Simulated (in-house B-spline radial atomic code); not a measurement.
# No³⁰⁺: excited configurations in jj coupling

Wanted: excitation energies of No³⁰⁺ as differences of total energies (ΔSCF).

Program: in-house B-spline radial atomic code version 1. Level of theory: Dirac-Hartree-Fock, average of configuration, Fermi nucleus, basis-set limit. These are calculated values, not measurements, unless marked.

### Step 1. Starting point

* element: nobelium (Z = 102)
* charge: +30
* electrons: 72
* configuration: 1s2 2s2 2p6 3s2 3p6 3d10 4s2 4p6 4d10 4f14 5s2 5p6 5d-4
* Hamiltonian: Dirac-Coulomb
* nucleus: Fermi, rms radius 5.899 fm

In configurations, a minus sign after the shell means j = l − 1/2 and a plus sign j = l + 1/2; the count of electrons follows.

Input settings:

```ini
Z = 102
electrons = 72.0
configuration = 1s2 2s2 2p6 3s2 3p6 3d10 4s2 4p6 4d10 4f14 5s2 5p6 5d-4
hamiltonian = dirac
method = hf
spin_polarised = False
nucleus = fermi
rms_radius = 5.8989240695087215
mass_number = 259
atomic_mass = 259.100998364
speed_of_light = 137.035999084
```

The reference is known from an earlier run: -36366.540953 hartree in all. Up to eight levels, counted from the top:

```tsv
orbital	occupation	energy (eV)	<r> (bohr)
4d3/2	4	-2021.30	0.2950
4d5/2	6	-1940.32	0.3062
4f5/2	6	-1516.76	0.2864
4f7/2	8	-1493.72	0.2911
5s1/2	2	-1300.60	0.5250
5p1/2	2	-1212.11	0.5348
5p3/2	4	-1068.91	0.5935
5d3/2	4	-935.22	0.6165
```

### Step 2. Configuration 1s2 2s2 2p6 3s2 3p6 3d10 4s2 4p6 4d10 4f14 5s2 5p6 5d+3 8g+1

Changes to the settings of step 1:

```diff
@@ -2,3 +2,3 @@
 electrons = 72.0
-configuration = 1s2 2s2 2p6 3s2 3p6 3d10 4s2 4p6 4d10 4f14 5s2 5p6 5d-4
+configuration = 1s2 2s2 2p6 3s2 3p6 3d10 4s2 4p6 4d10 4f14 5s2 5p6 5d+3 8g+1
 hamiltonian = dirac
```

Results of the run (chosen fields of its result record, rounded):

```text
status: converged
iterations: 9
energy [hartree]: {"total": -36337.7830267, "kinetic": 47539.4331701, "nuclear": -94196.4032566, "coulomb": 10845.9311306, "exact_exchange": -526.74407085}
breit [hartree]: {"gaunt": 61.43248, "retardation": -6.367514, "frequency_dependence": -1.661366}
qed [hartree]: {"self_energy": 54.01362, "uehling": -16.02689, "wichmann_kroll": 0.9474592}
recoil [hartree]: 0.04137203
total_with_corrections [hartree]: -36245.403858
orbitals [hartree, bohr; first row names the columns]:
  - ["name", "occ", "eps", "<r>"]
  - ["1s1/2", 2.0, -5560.4981, 0.01162]
  - ["2s1/2", 2.0, -1116.6243, 0.047824]
  - ["2p1/2", 2.0, -1081.1524, 0.038102]
  - ["2p3/2", 4.0, -842.59206, 0.049754]
  - ["3s1/2", 2.0, -318.80055, 0.12513]
  - ["3p1/2", 2.0, -302.53172, 0.11682]
  - ["3p3/2", 4.0, -245.49683, 0.13748]
  - ["3d3/2", 4.0, -220.51062, 0.118]
  - ["3d5/2", 6.0, -209.83556, 0.12388]
  - ["4s1/2", 2.0, -111.00484, 0.26852]
  - ["4p1/2", 2.0, -103.33666, 0.26525]
  - ["4p3/2", 4.0, -87.371466, 0.30222]
  - ["4d3/2", 4.0, -75.346674, 0.29529]
  - ["4d5/2", 6.0, -72.573578, 0.30567]
  - ["4f5/2", 6.0, -56.89917, 0.28565]
  - ["4f7/2", 8.0, -56.128924, 0.29066]
  - ["5s1/2", 2.0, -48.766483, 0.52297]
  - ["5p1/2", 2.0, -45.074269, 0.53109]
  - ["5p3/2", 4.0, -40.38257, 0.59034]
  - ["5d5/2", 3.0, -34.419973, 0.62808]
  - ["8g9/2", 1.0, -8.0753406, 2.5428]
sum_r [bohr^k]: {"-1": 923.8468, "1": 20.87042, "2": 14.9475}
energy_minus_base [hartree]: 28.7579265
energy_minus_base_with_corrections [hartree]: 28.7011963
```

It took 1.7 s on 1 thread, shared host.

energy_minus_base is the energy less that of the reference run.

### Step 3. Configuration 1s2 2s2 2p6 3s2 3p6 3d10 4s2 4p6 4d10 4f14 5s2 5p-1 5p+4 5d-2 5d+2 6f+1

Changes to the settings of step 2:

```diff
@@ -2,3 +2,3 @@
 electrons = 72.0
-configuration = 1s2 2s2 2p6 3s2 3p6 3d10 4s2 4p6 4d10 4f14 5s2 5p6 5d+3 8g+1
+configuration = 1s2 2s2 2p6 3s2 3p6 3d10 4s2 4p6 4d10 4f14 5s2 5p-1 5p+4 5d-2 5d+2 6f+1
 hamiltonian = dirac
```

Results of the run:

```text
status: converged
iterations: 9
energy [hartree]: {"total": -36337.8999836, "kinetic": 47525.3399142, "nuclear": -94207.4778384, "coulomb": 10868.848528, "exact_exchange": -524.610587383}
breit [hartree]: {"gaunt": 61.37989, "retardation": -6.362443, "frequency_dependence": -1.663346}
qed [hartree]: {"self_energy": 53.9962, "uehling": -16.02148, "wichmann_kroll": 0.9470766}
recoil [hartree]: 0.04144133
total_with_corrections [hartree]: -36245.5826418
orbitals [hartree, bohr; first row names the columns]:
  - ["name", "occ", "eps", "<r>"]
  - ["1s1/2", 2.0, -5560.289, 0.01162]
  - ["2s1/2", 2.0, -1116.269, 0.047823]
  - ["2p1/2", 2.0, -1080.8144, 0.038103]
  - ["2p3/2", 4.0, -842.21845, 0.049753]
  - ["3s1/2", 2.0, -318.42984, 0.12513]
  - ["3p1/2", 2.0, -302.13746, 0.11684]
  - ["3p3/2", 4.0, -245.13059, 0.13748]
  - ["3d3/2", 4.0, -220.16825, 0.11798]
  - ["3d5/2", 6.0, -209.45451, 0.12389]
  - ["4s1/2", 2.0, -110.65711, 0.26853]
  - ["4p1/2", 2.0, -102.97526, 0.26551]
  - ["4p3/2", 4.0, -87.024476, 0.30219]
  - ["4d3/2", 4.0, -75.056466, 0.29505]
  - ["4d5/2", 6.0, -72.211211, 0.30571]
  - ["4f5/2", 6.0, -56.571769, 0.28568]
  - ["4f7/2", 8.0, -55.78244, 0.29061]
  - ["5s1/2", 2.0, -48.307122, 0.52314]
  - ["5p1/2", 1.0, -45.007894, 0.53132]
  - ["5p3/2", 4.0, -39.951925, 0.59046]
  - ["5d3/2", 2.0, -34.776271, 0.6129]
  - ["5d5/2", 2.0, -34.052009, 0.62812]
  - ["6f7/2", 1.0, -17.354251, 1.1625]
sum_r [bohr^k]: {"-1": 923.9553, "1": 19.55752, "2": 9.211783}
energy_minus_base [hartree]: 28.6409696
energy_minus_base_with_corrections [hartree]: 28.5224125
```

Wall time 1.6 s (1 thread, shared host).

### Step 4. Run with 1s2 2s2 2p6 3s2 3p6 3d10 4s2 4p6 4d10 4f14 5s2 5p-1 5p+4 5d-2 5d+2 7p-1

Changes to the settings of step 3:

```diff
@@ -2,3 +2,3 @@
 electrons = 72.0
-configuration = 1s2 2s2 2p6 3s2 3p6 3d10 4s2 4p6 4d10 4f14 5s2 5p-1 5p+4 5d-2 5d+2 6f+1
+configuration = 1s2 2s2 2p6 3s2 3p6 3d10 4s2 4p6 4d10 4f14 5s2 5p-1 5p+4 5d-2 5d+2 7p-1
 hamiltonian = dirac
```

Results of the run:

```text
status: converged
iterations: 13
energy [hartree]: {"total": -36336.939335, "kinetic": 47528.3559024, "nuclear": -94197.88884, "coulomb": 10857.1456892, "exact_exchange": -524.552086641}
breit [hartree]: {"gaunt": 61.39984, "retardation": -6.364143, "frequency_dependence": -1.662779}
qed [hartree]: {"self_energy": 53.99961, "uehling": -16.02263, "wichmann_kroll": 0.9471581}
recoil [hartree]: 0.04143155
total_with_corrections [hartree]: -36244.6008462
orbitals [hartree, bohr; first row names the columns]:
  - ["name", "occ", "eps", "<r>"]
  - ["1s1/2", 2.0, -5560.4046, 0.01162]
  - ["2s1/2", 2.0, -1116.428, 0.047823]
  - ["2p1/2", 2.0, -1080.9718, 0.038103]
  - ["2p3/2", 4.0, -842.37845, 0.049754]
  - ["3s1/2", 2.0, -318.6131, 0.12513]
  - ["3p1/2", 2.0, -302.32746, 0.11684]
  - ["3p3/2", 4.0, -245.31048, 0.13748]
  - ["3d3/2", 4.0, -220.35456, 0.11798]
  - ["3d5/2", 6.0, -209.63182, 0.12389]
  - ["4s1/2", 2.0, -110.82836, 0.26851]
  - ["4p1/2", 2.0, -103.15393, 0.26548]
  - ["4p3/2", 4.0, -87.18984, 0.30215]
  - ["4d3/2", 4.0, -75.225765, 0.295]
  - ["4d5/2", 6.0, -72.374855, 0.30564]
  - ["4f5/2", 6.0, -56.74371, 0.28559]
  - ["4f7/2", 8.0, -55.945046, 0.29055]
  - ["5s1/2", 2.0, -48.451061, 0.52293]
  - ["5p1/2", 1.0, -44.654968, 0.53065]
  - ["5p3/2", 4.0, -40.085464, 0.59021]
  - ["5d3/2", 2.0, -34.914663, 0.61247]
  - ["5d5/2", 2.0, -34.17947, 0.62776]
  - ["7p1/2", 1.0, -16.905201, 1.4051]
sum_r [bohr^k]: {"-1": 923.8613, "1": 19.79455, "2": 9.877228}
energy_minus_base [hartree]: 29.6016182
energy_minus_base_with_corrections [hartree]: 29.5042081
```

Run time: 2 s. Hardware: 1 thread, shared host.

### Step 5. Run with 1s2 2s2 2p6 3s2 3p6 3d10 4s2 4p6 4d10 4f-6 4f+7 5s2 5p6 5d-3 5d+1 6f+1

Changes to the settings of step 4:

```diff
@@ -2,3 +2,3 @@
 electrons = 72.0
-configuration = 1s2 2s2 2p6 3s2 3p6 3d10 4s2 4p6 4d10 4f14 5s2 5p-1 5p+4 5d-2 5d+2 7p-1
+configuration = 1s2 2s2 2p6 3s2 3p6 3d10 4s2 4p6 4d10 4f-6 4f+7 5s2 5p6 5d-3 5d+1 6f+1
 hamiltonian = dirac
```

Results of the run:

```text
status: converged
iterations: 9
energy [hartree]: {"total": -36328.4117286, "kinetic": 47539.0490316, "nuclear": -94162.9714784, "coulomb": 10818.7803984, "exact_exchange": -523.269680134}
breit [hartree]: {"gaunt": 61.48541, "retardation": -6.372026, "frequency_dependence": -1.660525}
qed [hartree]: {"self_energy": 54.01493, "uehling": -16.02792, "wichmann_kroll": 0.9475214}
recoil [hartree]: 0.04140118
total_with_corrections [hartree]: -36235.9829418
orbitals [hartree, bohr; first row names the columns]:
  - ["name", "occ", "eps", "<r>"]
  - ["1s1/2", 2.0, -5560.8428, 0.01162]
  - ["2s1/2", 2.0, -1117.0778, 0.047827]
  - ["2p1/2", 2.0, -1081.6227, 0.038106]
  - ["2p3/2", 4.0, -843.02288, 0.049759]
  - ["3s1/2", 2.0, -319.41519, 0.12513]
  - ["3p1/2", 2.0, -303.16795, 0.11683]
  - ["3p3/2", 4.0, -246.08134, 0.13745]
  - ["3d3/2", 4.0, -221.19663, 0.11798]
  - ["3d5/2", 6.0, -210.3694, 0.12385]
  - ["4s1/2", 2.0, -111.38986, 0.268]
  - ["4p1/2", 2.0, -103.80938, 0.26454]
  - ["4p3/2", 4.0, -87.626582, 0.30141]
  - ["4d3/2", 4.0, -75.791215, 0.294]
  - ["4d5/2", 6.0, -72.736252, 0.30466]
  - ["4f5/2", 6.0, -57.338323, 0.284]
  - ["4f7/2", 7.0, -56.466017, 0.28874]
  - ["5s1/2", 2.0, -48.709282, 0.52086]
  - ["5p1/2", 2.0, -45.325899, 0.52963]
  - ["5p3/2", 4.0, -40.116809, 0.58775]
  - ["5d3/2", 3.0, -35.098278, 0.60851]
  - ["5d5/2", 1.0, -34.211135, 0.62507]
  - ["6f7/2", 1.0, -17.405563, 1.1585]
sum_r [bohr^k]: {"-1": 923.5191, "1": 19.7038, "2": 9.326141}
energy_minus_base [hartree]: 38.1292246
energy_minus_base_with_corrections [hartree]: 38.1221125
```

Run time: 1.6 s. Hardware: 1 thread, shared host.

### Step 6. Configuration 1s2 2s2 2p6 3s2 3p6 3d10 4s2 4p6 4d10 4f-5 4f+8 5s2 5p6 5d-4 7g+1

Changes to the settings of step 5:

```diff
@@ -2,3 +2,3 @@
 electrons = 72.0
-configuration = 1s2 2s2 2p6 3s2 3p6 3d10 4s2 4p6 4d10 4f-6 4f+7 5s2 5p6 5d-3 5d+1 6f+1
+configuration = 1s2 2s2 2p6 3s2 3p6 3d10 4s2 4p6 4d10 4f-5 4f+8 5s2 5p6 5d-4 7g+1
 hamiltonian = dirac
```

Results of the run:

```text
status: converged
iterations: 9
energy [hartree]: {"total": -36321.7428176, "kinetic": 47532.9163586, "nuclear": -94127.6957945, "coulomb": 10797.6447934, "exact_exchange": -524.608175085}
breit [hartree]: {"gaunt": 61.476, "retardation": -6.371345, "frequency_dependence": -1.660365}
qed [hartree]: {"self_energy": 54.01653, "uehling": -16.0281, "wichmann_kroll": 0.9475317}
recoil [hartree]: 0.04140334
total_with_corrections [hartree]: -36229.3211555
orbitals [hartree, bohr; first row names the columns]:
  - ["name", "occ", "eps", "<r>"]
  - ["1s1/2", 2.0, -5561.1915, 0.01162]
  - ["2s1/2", 2.0, -1117.443, 0.047827]
  - ["2p1/2", 2.0, -1082.0001, 0.038107]
  - ["2p3/2", 4.0, -843.37841, 0.049759]
  - ["3s1/2", 2.0, -319.77678, 0.12512]
  - ["3p1/2", 2.0, -303.48942, 0.11681]
  - ["3p3/2", 4.0, -246.46508, 0.13745]
  - ["3d3/2", 4.0, -221.48422, 0.1179]
  - ["3d5/2", 6.0, -210.78504, 0.12389]
  - ["4s1/2", 2.0, -111.6912, 0.26795]
  - ["4p1/2", 2.0, -104.04459, 0.26445]
  - ["4p3/2", 4.0, -87.950019, 0.30132]
  - ["4d3/2", 4.0, -75.969923, 0.29358]
  - ["4d5/2", 6.0, -73.105141, 0.30447]
  - ["4f5/2", 5.0, -57.597648, 0.28394]
  - ["4f7/2", 8.0, -56.795951, 0.28854]
  - ["5s1/2", 2.0, -48.976148, 0.52067]
  - ["5p1/2", 2.0, -45.698446, 0.52983]
  - ["5p3/2", 4.0, -40.319091, 0.58744]
  - ["5d3/2", 4.0, -35.360173, 0.60862]
  - ["7g9/2", 1.0, -10.679042, 1.8378]
sum_r [bohr^k]: {"-1": 923.1732, "1": 20.36498, "2": 11.63968}
energy_minus_base [hartree]: 44.7981355
energy_minus_base_with_corrections [hartree]: 44.7838987
```

It took 1.6 s on 1 thread, shared host.

### Step 7. Configuration 1s2 2s2 2p6 3s2 3p6 3d10 4s2 4p6 4d10 4f14 5s2 5p6 5d-2 5d+2

Changes to the settings of step 6:

```diff
@@ -2,3 +2,3 @@
 electrons = 72.0
-configuration = 1s2 2s2 2p6 3s2 3p6 3d10 4s2 4p6 4d10 4f-5 4f+8 5s2 5p6 5d-4 7g+1
+configuration = 1s2 2s2 2p6 3s2 3p6 3d10 4s2 4p6 4d10 4f14 5s2 5p6 5d-2 5d+2
 hamiltonian = dirac
```

Results of the run:

```text
status: converged
iterations: 9
energy [hartree]: {"total": -36364.8572753, "kinetic": 47568.952281, "nuclear": -94335.3291702, "coulomb": 10929.3685101, "exact_exchange": -527.848896099}
breit [hartree]: {"gaunt": 61.476, "retardation": -6.371882, "frequency_dependence": -1.660016}
qed [hartree]: {"self_energy": 54.0074, "uehling": -16.02576, "wichmann_kroll": 0.9473929}
recoil [hartree]: 0.04138136
total_with_corrections [hartree]: -36272.4427523
orbitals [hartree, bohr; first row names the columns]:
  - ["name", "occ", "eps", "<r>"]
  - ["1s1/2", 2.0, -5559.1205, 0.01162]
  - ["2s1/2", 2.0, -1115.2699, 0.047825]
  - ["2p1/2", 2.0, -1079.8171, 0.038104]
  - ["2p3/2", 4.0, -841.22275, 0.049756]
  - ["3s1/2", 2.0, -317.54175, 0.12514]
  - ["3p1/2", 2.0, -301.2741, 0.11684]
  - ["3p3/2", 4.0, -244.24413, 0.1375]
  - ["3d3/2", 4.0, -219.28169, 0.118]
  - ["3d5/2", 6.0, -208.5566, 0.12391]
  - ["4s1/2", 2.0, -109.84998, 0.26865]
  - ["4p1/2", 2.0, -102.21493, 0.26531]
  - ["4p3/2", 4.0, -86.226809, 0.30247]
  - ["4d3/2", 4.0, -74.273318, 0.29548]
  - ["4d5/2", 6.0, -71.411461, 0.30605]
  - ["4f5/2", 6.0, -55.777107, 0.28622]
  - ["4f7/2", 8.0, -54.971841, 0.29112]
  - ["5s1/2", 2.0, -47.832227, 0.52488]
  - ["5p1/2", 2.0, -44.351184, 0.53389]
  - ["5p3/2", 4.0, -39.434442, 0.5933]
  - ["5d3/2", 2.0, -34.371041, 0.61578]
  - ["5d5/2", 2.0, -33.536905, 0.63256]
sum_r [bohr^k]: {"-1": 925.2088, "1": 18.97339, "2": 8.059747}
energy_minus_base [hartree]: 1.6836779
energy_minus_base_with_corrections [hartree]: 1.66230198
```

Wall time 1.4 s (1 thread, shared host).

### Step 8. The excitation energies

| net move | configuration | energy above the reference (eV) | with Breit, QED, recoil (eV) | largest <r> (bohr) |
| --- | --- | --- | --- | --- |
| 2×5d3/2 → 2×5d5/2 | 1s2 2s2 2p6 3s2 3p6 3d10 4s2 4p6 4d10 4f14 5s2 5p6 5d-2 5d+2 | 45.815 | 45.234 | 0.633 |
| 2×5d3/2, 5p1/2 → 2×5d5/2, 6f7/2 | 1s2 2s2 2p6 3s2 3p6 3d10 4s2 4p6 4d10 4f14 5s2 5p-1 5p+4 5d-2 5d+2 6f+1 | 779.36 | 776.13 | 1.16 |
| 4×5d3/2 → 3×5d5/2, 8g9/2 | 1s2 2s2 2p6 3s2 3p6 3d10 4s2 4p6 4d10 4f14 5s2 5p6 5d+3 8g+1 | 782.54 | 781.00 | 2.54 |
| 2×5d3/2, 5p1/2 → 2×5d5/2, 7p1/2 | 1s2 2s2 2p6 3s2 3p6 3d10 4s2 4p6 4d10 4f14 5s2 5p-1 5p+4 5d-2 5d+2 7p-1 | 805.50 | 802.85 | 1.41 |
| 4f7/2, 5d3/2 → 5d5/2, 6f7/2 | 1s2 2s2 2p6 3s2 3p6 3d10 4s2 4p6 4d10 4f-6 4f+7 5s2 5p6 5d-3 5d+1 6f+1 | 1037.55 | 1037.36 | 1.16 |
| 4f5/2 → 7g9/2 | 1s2 2s2 2p6 3s2 3p6 3d10 4s2 4p6 4d10 4f-5 4f+8 5s2 5p6 5d-4 7g+1 | 1219.02 | 1218.63 | 1.84 |

What this shows: The lowest of them is 2×5d3/2 → 2×5d5/2 at 45.815 eV and the highest 4f5/2 → 7g9/2 at 1219.02 eV. 2 of them lie more than 2 % above the ionisation threshold that Koopmans' theorem gives (935.22 eV), where such states can decay by emitting an electron. Two partly filled shells share a symmetry and can mix in the average, which may lower the energy, for: 2×5d3/2, 5p1/2 → 2×5d5/2, 7p1/2; 4f7/2, 5d3/2 → 5d5/2, 6f7/2. These are averages over configurations, without correlation, not spectroscopic levels.
